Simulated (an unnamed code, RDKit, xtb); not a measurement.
**C4H5NOS2: ranking a sample of isomers**

A sample of isomers of C4H5NOS2 is drawn. Aim: find which of them has the lowest free energy at 298.15 K, then its properties. The sample is small against all isomers, and the most stable one of this formula need not be in it.

The funnel: GFN2-xTB relaxations, single points with a density functional, relaxations at PBE-D3(BJ)/def2-SVP, harmonic vibrations (at GFN2-xTB), and a last energy at a higher level. All values are calculated.

**1. Drawing up candidates**

Isomers were taken from a list of plausible structures; this is a sample, not all of them. That gives 9 candidates.

| label | SMILES | spin |
| --- | --- | --- |
| c029 | CSc1ncc(O)s1 | singlet |
| c196 | C[S@](=O)c1cnsc1 | singlet |
| c206 | C[S@](=O)c1nccs1 | singlet |
| c270 | C[S@](=O)c1cscn1 | singlet |
| c615 | C[S@](=O)c1cncs1 | singlet |
| c656 | C[S@](=O)c1ccsn1 | singlet |
| c667 | C[S@](=O)c1ccns1 | singlet |
| c670 | CSSc1cnoc1 | singlet |
| c984 | CSC(=S)OCC#N | singlet |

Candidates are built by distance geometry, with a force field where one applies, in up to four conformers (letters a to d).

**2. Cheap relaxation of all starts**

All 16 starts are relaxed the same way. One of them, c270a (taken from a list of plausible isomers, embedded by distance geometry and MMFF94), in full:

Input file start.xyz:

```xyz
13
c270a
C     -1.474539    -2.843613    -0.858483
C     -0.407898    -0.636860     0.349132
C     -0.781296     0.520535     0.984946
C      0.763701     0.797083    -0.812095
N      0.443450    -0.461711    -0.694887
O     -2.345583    -2.003924     1.572184
S     -1.068988    -2.266676     0.849614
S      0.006776     1.866612     0.356353
H     -1.962010    -3.789371    -0.793251
H     -2.132357    -2.052897    -1.335654
H     -0.552297    -2.976772    -1.461388
H     -1.483801     0.578145     1.831420
H      1.452125     1.172158    -1.562253
```

Command:

```
$ xtb start.xyz --gfn 2 --opt
```

The program printed, cut to the lines that bear on the results:

```text
* xtb version 6.7.1
[...]
          :  # basis functions                  49          :
[...]
          :  # electrons                        44          :
[...]
          :  Hamiltonian                  GFN2-xTB          :
[...]
          :  net charge                          0          :
          :  unpaired electrons                  0          :
[...]
   *** convergence criteria satisfied after 13 iterations ***
[...]
   *** GEOMETRY OPTIMIZATION CONVERGED AFTER 15 ITERATIONS ***
[...]
   *** convergence criteria satisfied after 3 iterations ***
[...]
         ::                     SUMMARY                     ::
         :::::::::::::::::::::::::::::::::::::::::::::::::::::
         :: total energy             -24.553257851563 Eh    ::
         :: gradient norm              0.000681773984 Eh/a0 ::
         :: HOMO-LUMO gap              3.031974358135 eV    ::
         ::.................................................::
         :: SCC energy               -24.806661421149 Eh    ::
         :: -> isotropic ES            0.044867966752 Eh    ::
         :: -> anisotropic ES          0.002342686344 Eh    ::
         :: -> anisotropic XC          0.011567324775 Eh    ::
         :: -> dispersion             -0.012494797351 Eh    ::
         :: repulsion energy           0.253403569587 Eh    ::
         :: add. restraining           0.000000000000 Eh    ::
         :: total charge               0.000000000000 e     ::
         :::::::::::::::::::::::::::::::::::::::::::::::::::::
[...]
        22        2.0000           -0.3906900             -10.6312 (HOMO)
        23                         -0.2792670              -7.5992 (LUMO)
[...]
     #   Z          covCN         q      C6AA      α(0)
     1   6          3.742    -0.133    23.141     6.863
     2   6          3.247     0.035    26.231     8.294
     3   6          2.943    -0.025    28.623     8.775
     4   6          2.996     0.072    26.372     8.424
     5   7          1.976    -0.228    26.791     7.676
     6   8          0.860    -0.484    23.443     6.492
     7  16          2.832     0.417   125.216    18.834
     8  16          2.278     0.002   140.959    19.982
     9   1          0.925     0.067     2.118     2.276
    10   1          0.925     0.070     2.090     2.261
    11   1          0.925     0.071     2.071     2.251
    12   1          0.927     0.074     2.043     2.235
    13   1          0.926     0.062     2.176     2.307
[...]
     #   Z sym  total        # sym  WBO       # sym  WBO       # sym  WBO
 ---------------------------------------------------------------------------
     1   6      3.986 --    11      0.981    10      0.981     9      0.979
                             7      0.935
     2   6      3.963 --     3      1.602     5      1.243     7      0.914
     3   6      3.951 --     2      1.602     8      1.206    12      0.966
     4   6      3.959 --     5      1.656     8      1.185    13      0.963
     5   7      3.125 --     4      1.656     2      1.243     8      0.163
     6   8      2.000 --     7      1.829
     7  16      3.790 --     6      1.829     1      0.935     2      0.914
     8  16      2.689 --     3      1.206     4      1.185     5      0.163
     9   1      0.995 --     1      0.979
    10   1      0.995 --     1      0.981
    11   1      0.995 --     1      0.981
    12   1      0.995 --     3      0.966
[...]
molecular dipole:
                 x           y           z       tot (Debye)
 q only:        0.793       0.156      -0.923
   full:        0.558       0.431      -1.032       3.178
molecular quadrupole (traceless):
[...]
          | TOTAL ENERGY              -24.553257851563 Eh   |
          | GRADIENT NORM               0.000681773984 Eh/α |
          | HOMO-LUMO GAP               3.031974358135 eV   |
           -------------------------------------------------
[...]
```

**3. Distinct minima at GFN2-xTB**

16 of the 16 relaxations converged. 16 distinct structures remain:

| label | start | SMILES after | spin | energy (kcal/mol) |
| --- | --- | --- | --- | --- |
| c029a | drawn | CSc1ncc(O)s1 | singlet | 0.0 |
| c029b | drawn | CSc1ncc(O)s1 | singlet | 1.0 |
| c670a | drawn | CSSc1cnoc1 | singlet | 16.3 |
| c670b | drawn | CSSc1cnoc1 | singlet | 16.6 |
| c270a | drawn | C[S@](=O)c1cscn1 | singlet | 16.7 |
| c206a | drawn | C[S@](=O)c1nccs1 | singlet | 18.7 |
| c615a | drawn | C[S@](=O)c1cncs1 | singlet | 19.0 |
| c656a | drawn | C[S@](=O)c1ccsn1 | singlet | 19.4 |
| c615b | drawn | C[S@](=O)c1cncs1 | singlet | 20.1 |
| c196a | drawn | C[S@](=O)c1cnsc1 | singlet | 20.2 |
| c196b | drawn | C[S@](=O)c1cnsc1 | singlet | 20.8 |
| c667a | drawn | C[S@](=O)c1ccns1 | singlet | 21.7 |
| c667b | drawn | C[S@](=O)c1ccns1 | singlet | 22.1 |
| c984a | drawn | CSC(=S)OCC#N | singlet | 31.4 |
| c984c | drawn | CSC(=S)OCC#N | singlet | 31.6 |
| c984b | drawn | CSC(=S)OCC#N | singlet | 32.5 |

**4. Single points on the low minima**

A choice of the minima (the low ones first, few conformers of a pattern, up to a cap) and the lowest that fell apart get a single point at r2SCAN-D4/def2-SVP on the tight-binding geometry, and one at HF/STO-3G for comparison. The lowest singlets are also tried as triplets at the same geometry (label ending in t). The first, c029a:

Input file input.yaml:

```yaml
crystal:
  periodic: [false, false, false]
  atoms:
    - {symbol: C, position_ang: [-4.311749, -0.962771, -1.097368]}
    - {symbol: C, position_ang: [-1.664966, -1.433721, -1.028579]}
    - {symbol: C, position_ang: [-0.427648, -0.204112, 0.300872]}
    - {symbol: C, position_ang: [0.571229, -0.977834, -0.201886]}
    - {symbol: "N", position_ang: [-1.667644, -0.477129, -0.175542]}
    - {symbol: O, position_ang: [1.876977, -0.904867, 0.108640]}
    - {symbol: S, position_ang: [-3.065366, -2.049436, -1.840687]}
    - {symbol: S, position_ang: [-0.076647, -2.129564, -1.351170]}
    - {symbol: H, position_ang: [-4.310794, -1.110628, -0.022721]}
    - {symbol: H, position_ang: [-4.067940, 0.066961, -1.336327]}
    - {symbol: H, position_ang: [-5.266277, -1.246229, -1.528062]}
    - {symbol: H, position_ang: [-0.303417, 0.579280, 1.023066]}
    - {symbol: H, position_ang: [2.383082, -1.560852, -0.383075]}
basis:
  gaussian: {orbitals: def2-SVP}
hamiltonian: {xc: {name: r2SCAN}, dispersion: d4}
scf: {lower_state_search: "off"}
```

Command:

```
$ dft run input.yaml --threads 4 --pin off --max-ram 7830MiB --events-out events.jsonl --progress --plain --runs-dir runs
```

The program printed, cut to the lines that bear on the results:

```text
Warning: RAYON_NUM_THREADS=4 ignored (pool sized by the plan → 4); use --threads N
Functional definition: r2SCAN
  name "r2SCAN"
[...]
1647 factors; their error is unknown
[...]
mean field -29418.29312302 eV, -1081.1023318357 hartree, gradient 4.2e-6 eV, S^2 0.000000; 0 other end points of the search recorded, 0 dependent functions left out
reference -29418.29313259 eV, -1081.1023321875 hartree; 38, 38 occupied and 107, 107 virtual orbitals, 1647 factors
Total energy: -29418.40075474 eV, -1081.1062872286 hartree
Checks for a lower state left out: stability, starts, cluster_reference, orbital_swaps, neighbouring_geometries, increment
```

Wall time 2.5 s (4 threads of Arm Neoverse V1, shared host); peak memory 0.2 GiB.

Relative energies in kcal/mol, each column from its lowest structure that stays in one piece:

| label | SMILES | spin | GFN2-xTB | HF/STO-3G | r2SCAN-D4/def2-SVP |
| --- | --- | --- | --- | --- | --- |
| c029b | CSc1ncc(O)s1 | singlet | 1.0 | 0.0 | 0.0 |
| c029a | CSc1ncc(O)s1 | singlet | 0.0 | 3.3 | 0.7 |
| c670a | CSSc1cnoc1 | singlet | 16.3 | 11.2 | 29.0 |
| c670b | CSSc1cnoc1 | singlet | 16.6 | 11.3 | 29.1 |
| c270a | C[S@](=O)c1cscn1 | singlet | 16.7 | 114.5 | 30.8 |
| c206a | C[S@](=O)c1nccs1 | singlet | 18.7 | 115.8 | 31.5 |
| c615a | C[S@](=O)c1cncs1 | singlet | 19.0 | 120.7 | 34.1 |
| c615b | C[S@](=O)c1cncs1 | singlet | 20.1 | 119.4 | 34.7 |
| c656a | C[S@](=O)c1ccsn1 | singlet | 19.4 | 119.4 | 36.1 |
| c196a | C[S@](=O)c1cnsc1 | singlet | 20.2 | 122.2 | 38.5 |
| c667a | C[S@](=O)c1ccns1 | singlet | 21.7 | 125.0 | 39.2 |
| c196b | C[S@](=O)c1cnsc1 | singlet | 20.8 | 123.7 | 39.4 |
| c667b | C[S@](=O)c1ccns1 | singlet | 22.1 | 124.8 | 39.5 |
| c029bt | CSc1ncc(O)s1 | triplet | – | – | 77.4 |
| c670at | CSSc1cnoc1 | triplet | – | – | 118.5 |

**5. Third filter: density-functional geometries**

3 candidates are relaxed at PBE-D3(BJ)/def2-SVP (chosen among the lowest in one piece, one conformer a pattern). The first, c029b:

Input file input.yaml:

```yaml
crystal:
  periodic: [false, false, false]
  atoms:
    - symbol: C
      position_ang: [-1.137065, 1.986024, 0.558583]
    - symbol: C
      position_ang: [-0.204683, -0.431662, 1.291005]
    - symbol: C
      position_ang: [1.409377, -1.311166, 0.102463]
    - symbol: C
      position_ang: [1.280807, -2.314903, 1.009886]
    - symbol: N
      position_ang: [0.565742, -0.261861, 0.278232]
    - symbol: O
      position_ang: [1.955602, -3.478962, 1.115796]
    - symbol: S
      position_ang: [-1.405966, 0.702203, 1.813356]
    - symbol: S
      position_ang: [0.031990, -1.945102, 2.165797]
    - symbol: H
      position_ang: [-0.119689, 2.352663, 0.643900]
    - symbol: H
      position_ang: [-1.301792, 1.556250, -0.423608]
    - symbol: H
      position_ang: [-1.852555, 2.774981, 0.762922]
    - symbol: H
      position_ang: [2.104610, -1.284796, -0.716785]
    - symbol: H
      position_ang: [2.620166, -3.537657, 0.418997]
basis:
  gaussian: {orbitals: def2-SVP}
hamiltonian: {xc: {name: PBE}, dispersion: d3bj}
scf: {lower_state_search: "off"}
relax: {f_tol: 0.006}
```

Command:

```
$ dft run input.yaml --threads 4 --pin off --max-ram 7830MiB --events-out events.jsonl --progress --plain --runs-dir runs
```

The program printed, cut to the lines that bear on the results:

```text
Warning: RAYON_NUM_THREADS=4 ignored (pool sized by the plan → 4); use --threads N
[...]
Functional definition: PBE
  name "PBE"
[...]
1647 factors; their error is unknown
[...]
mean field -29405.69693614 eV, -1080.6394305059 hartree, gradient 9.6e-6 eV, S^2 0.000000; 0 other end points of the search recorded, 0 dependent functions left out
[...]
reference -29405.69696972 eV, -1080.6394317398 hartree; 38, 38 occupied and 107, 107 virtual orbitals, 1647 factors
relax step   1: F+E_penalty+E_count = -29406.10226030 eV  Δ(F+E_penalty+E_count) = +0.000e0 eV  max|allowed force component| = 9.468e-1 eV/Å  Δτ_max = 0.0000 Å  (23 SCF iters, accepted)
[...]
relax step   5: F+E_penalty+E_count = -29406.21404547 eV  Δ(F+E_penalty+E_count) = -9.706e-5 eV  max|allowed force component| = 1.126e-2 eV/Å  Δτ_max = 0.0052 Å  (25 SCF iters, accepted)
[...]
Atom 4 at     0.599046    -0.254653     0.246474 Å, force    -0.003266     0.005054     0.000031 eV/Å
Atom 5 at     1.951431    -3.521711     1.151116 Å, force    -0.002412     0.005533    -0.000813 eV/Å
Atom 6 at    -1.420963     0.713754     1.824083 Å, force     0.001266    -0.000043    -0.001132 eV/Å
Atom 7 at     0.034841    -1.945855     2.157241 Å, force     0.001466     0.000250    -0.002157 eV/Å
Atom 8 at    -0.141222     2.407167     0.630964 Å, force    -0.000267     0.001199     0.000110 eV/Å
Atom 9 at    -1.352477     1.608374    -0.439364 Å, force    -0.001156     0.000760    -0.000185 eV/Å
Atom 10 at    -1.905600     2.803250     0.813544 Å, force     0.000840    -0.000765    -0.000256 eV/Å
Atom 11 at     2.175545    -1.335659    -0.741960 Å, force     0.001936    -0.000969    -0.001333 eV/Å
Atom 12 at     2.618071    -3.587261     0.441134 Å, force    -0.000332    -0.000125     0.000138 eV/Å
Dipole moment:     0.277093    -0.040439    -0.284355 e Å
Checks for a lower state left out: stability, starts, cluster_reference, orbital_swaps, neighbouring_geometries, increment
```

It took 9.3 s on 4 threads of Arm Neoverse V1, shared host; peak memory 0.2 GiB.

Energy change by step (eV): 0.0000, -0.0981, -0.1112, -0.1117, -0.1118, -0.1118.

After the run. Bond lengths: C3–C4 1.381 Å, C2–N5 1.305 Å, C3–N5 1.377 Å, C4–O6 1.352 Å, C1–S7 1.817 Å, C2–S7 1.761 Å, C2–S8 1.778 Å, C4–S8 1.759 Å, C1–H9 1.106 Å, C1–H10 1.106 Å, C1–H11 1.106 Å, C3–H12 1.100 Å, O6–H13 0.976 Å. Some angles: C3–C4–O6 131.5°, C3–C4–S8 110.2°, O6–C4–S8 118.2°, C4–C3–N5 115.5°, C2–N5–C3 111.5°, N5–C2–S7 126.0°, N5–C2–S8 115.0°, S7–C2–S8 119.0°, C1–S7–C2 98.5°, C2–S8–C4 87.7°.

**6. After refinement**

| label | spin | r2SCAN-D4/def2-SVP (kcal/mol) | PBE-D3(BJ)/def2-SVP, relaxed (kcal/mol) | time |
| --- | --- | --- | --- | --- |
| c029b | singlet | 0.0 | 0.0 | 9.3 s |
| c670a | singlet | 29.0 | 25.8 | 18 s |
| c270a | singlet | 30.8 | 27.6 | 15 s |

c029b: Bond lengths: C3–C4 1.381 Å, C2–N5 1.305 Å, C3–N5 1.377 Å, C4–O6 1.352 Å, C1–S7 1.817 Å, C2–S7 1.761 Å, C2–S8 1.778 Å, C4–S8 1.759 Å, C1–H9 1.106 Å, C1–H10 1.106 Å, C1–H11 1.106 Å, C3–H12 1.100 Å, O6–H13 0.976 Å. Some angles: C3–C4–O6 131.5°, C3–C4–S8 110.2°, O6–C4–S8 118.2°, C4–C3–N5 115.5°, C2–N5–C3 111.5°, N5–C2–S7 126.0°, N5–C2–S8 115.0°, S7–C2–S8 119.0°, C1–S7–C2 98.5°, C2–S8–C4 87.7°.

c670a: Bond lengths: C2–C3 1.435 Å, C2–C4 1.378 Å, C3–N5 1.322 Å, C4–O6 1.352 Å, N5–O6 1.385 Å, C1–S7 1.828 Å, C2–S8 1.771 Å, S7–S8 2.082 Å, C1–H9 1.109 Å, C1–H10 1.106 Å, C1–H11 1.107 Å, C3–H12 1.098 Å, C4–H13 1.095 Å. Some angles: C2–C3–N5 112.0°, C3–C2–C4 102.9°, C3–C2–S8 125.8°, C4–C2–S8 131.3°, C2–C4–O6 109.8°, C3–N5–O6 105.7°, C4–O6–N5 109.7°, C1–S7–S8 102.0°, C2–S8–S7 103.0°, C2–C3–H12 128.6°.

c270a: Bond lengths: C2–C3 1.379 Å, C2–N5 1.367 Å, C4–N5 1.311 Å, C1–S7 1.848 Å, C2–S7 1.826 Å, O6–S7 1.518 Å, C3–S8 1.729 Å, C4–S8 1.753 Å, C1–H9 1.106 Å, C1–H10 1.106 Å, C1–H11 1.107 Å, C3–H12 1.096 Å, C4–H13 1.100 Å. Some angles: C2–C3–S8 108.6°, C3–C2–N5 117.4°, C3–C2–S7 120.2°, N5–C2–S7 122.3°, C2–N5–C4 109.8°, N5–C4–S8 115.0°, C1–S7–C2 94.6°, C1–S7–O6 107.7°, C2–S7–O6 105.5°, C3–S8–C4 89.3°.

**7. Harmonic analysis of the finalists**

The lowest few in one piece go on as finalists. In this search the thermal terms come from GFN2-xTB at its own nearest minimum. The first, c029b:

Input file start.xyz:

```xyz
13
c029b
C     -1.172148     2.010254     0.575229
C     -0.191417    -0.420325     1.272132
C      1.447166    -1.327565     0.082855
C      1.304272    -2.343758     1.007098
N      0.599046    -0.254653     0.246474
O      1.951431    -3.521711     1.151116
S     -1.420963     0.713754     1.824083
S      0.034841    -1.945855     2.157241
H     -0.141222     2.407167     0.630964
H     -1.352477     1.608374    -0.439364
H     -1.905600     2.803250     0.813544
H      2.175545    -1.335659    -0.741960
H      2.618071    -3.587261     0.441134
```

Command:

```
$ xtb start.xyz --gfn 2 --ohess tight
```

The program printed, cut to the lines that bear on the results:

```text
* xtb version 6.7.1
[...]
          :  # basis functions                  49          :
[...]
          :  # electrons                        44          :
[...]
          :  Hamiltonian                  GFN2-xTB          :
[...]
          :  net charge                          0          :
          :  unpaired electrons                  0          :
[...]
   *** convergence criteria satisfied after 12 iterations ***
[...]
   *** GEOMETRY OPTIMIZATION CONVERGED AFTER 8 ITERATIONS ***
[...]
   *** convergence criteria satisfied after 3 iterations ***
[...]
         ::                     SUMMARY                     ::
         :::::::::::::::::::::::::::::::::::::::::::::::::::::
         :: total energy             -24.578262562751 Eh    ::
         :: gradient norm              0.000134475632 Eh/a0 ::
         :: HOMO-LUMO gap              3.064929624484 eV    ::
         ::.................................................::
         :: SCC energy               -24.823310027218 Eh    ::
         :: -> isotropic ES            0.030077219822 Eh    ::
         :: -> anisotropic ES          0.001046879511 Eh    ::
         :: -> anisotropic XC          0.010667655599 Eh    ::
         :: -> dispersion             -0.011859600597 Eh    ::
         :: repulsion energy           0.245047464467 Eh    ::
         :: add. restraining           0.000000000000 Eh    ::
         :: total charge              -0.000000000000 e     ::
         :::::::::::::::::::::::::::::::::::::::::::::::::::::
[...]
        22        2.0000           -0.3680999             -10.0165 (HOMO)
        23                         -0.2554657              -6.9516 (LUMO)
[...]
molecular dipole:
                 x           y           z       tot (Debye)
 q only:        0.254       0.432      -0.612
   full:        0.713       0.219      -0.975       3.120
molecular quadrupole (traceless):
[...]
          | TOTAL ENERGY              -24.578262562751 Eh   |
          | TOTAL ENTHALPY            -24.483365646624 Eh   |
          | TOTAL FREE ENERGY         -24.527516771776 Eh   |
          | GRADIENT NORM               0.000134501887 Eh/α |
[...]
```

**8. Zero-point energy and free-energy terms**

As xtb prints them, at 298.15 K, with its own treatment of low modes:

| label | SMILES | spin | lowest mode (cm⁻¹) | zero-point (kcal/mol) | G − E (kcal/mol) |
| --- | --- | --- | --- | --- | --- |
| c029b | CSc1ncc(O)s1 | singlet | 63 | 53.4 | 31.8 |
| c670a | CSSc1cnoc1 | singlet | 33 | 53.9 | 32.1 |
| c270a | C[S@](=O)c1cscn1 | singlet | 46 | 53.3 | 32.0 |

**9. The final energy**

Each finalist gets a single point at CCSD(T)/def2-SVP + MP2/def2-TZVPP - MP2/def2-SVP.

c029b, CCSD(T)/def2-SVP:

Input file input.yaml:

```yaml
crystal:
  periodic: [false, false, false]
  atoms:
    - {symbol: C, position_ang: [-1.172148, 2.010254, 0.575229]}
    - {symbol: C, position_ang: [-0.191417, -0.420325, 1.272132]}
    - {symbol: C, position_ang: [1.447166, -1.327565, 0.082855]}
    - {symbol: C, position_ang: [1.304272, -2.343758, 1.007098]}
    - {symbol: N, position_ang: [0.599046, -0.254653, 0.246474]}
    - {symbol: O, position_ang: [1.951431, -3.521711, 1.151116]}
    - {symbol: S, position_ang: [-1.420963, 0.713754, 1.824083]}
    - {symbol: S, position_ang: [0.034841, -1.945855, 2.157241]}
    - {symbol: H, position_ang: [-0.141222, 2.407167, 0.630964]}
    - {symbol: H, position_ang: [-1.352477, 1.608374, -0.439364]}
    - {symbol: H, position_ang: [-1.905600, 2.803250, 0.813544]}
    - {symbol: H, position_ang: [2.175545, -1.335659, -0.741960]}
    - {symbol: H, position_ang: [2.618071, -3.587261, 0.441134]}
basis:
  gaussian: {orbitals: def2-SVP}
correlation: {method: ccsd_t, frozen_orbitals: {"N": 1, S: 5, C: 1, H: 0, O: 1}}
```

Command:

```
$ dft run input.yaml --threads 4 --pin off --max-ram 7830MiB --events-out events.jsonl --progress --plain --runs-dir runs
```

The program printed, cut to the lines that bear on the results:

```text
Warning: RAYON_NUM_THREADS=4 ignored (pool sized by the plan → 4); use --threads N
Functional definition: HF
  name "HF"
[...]
1439 factors; integrals over basis functions are off by at most 1.2e-3 eV
[...]
mean field -29340.41609483 eV, -1078.2404038367 hartree, gradient 1.5e-6 eV, S^2 0.000000; 0 other end points of the search recorded, 0 dependent functions left out; unrestricted orbitals would lower it
16 core orbitals not correlated: weight in the atoms' cores, before any rotation towards them, 1.000 or more for the frozen orbitals, at most 0.000 for the correlated occupied ones
reference -29340.41609483 eV, -1078.2404038367 hartree; 22, 22 occupied and 107, 107 virtual orbitals, 1439 factors
second order -31.13906205 eV of doubles, -0.00000000 eV of singles
cycle   1  -31.28600074 eV  change   -1.5e-1 eV  update   1.5e-1
[...]
cycle  10  -32.40789694 eV  change   -2.1e-6 eV  update   2.7e-5
perturbative correction -1.31880814 eV, -0.0484653053 hartree
Total energy: -29374.14279991 eV, -1079.4798373876 hartree
```

Wall time 37 s (4 threads of Arm Neoverse V1, shared host); peak memory 1.2 GiB.

[end of part 1 of 2]
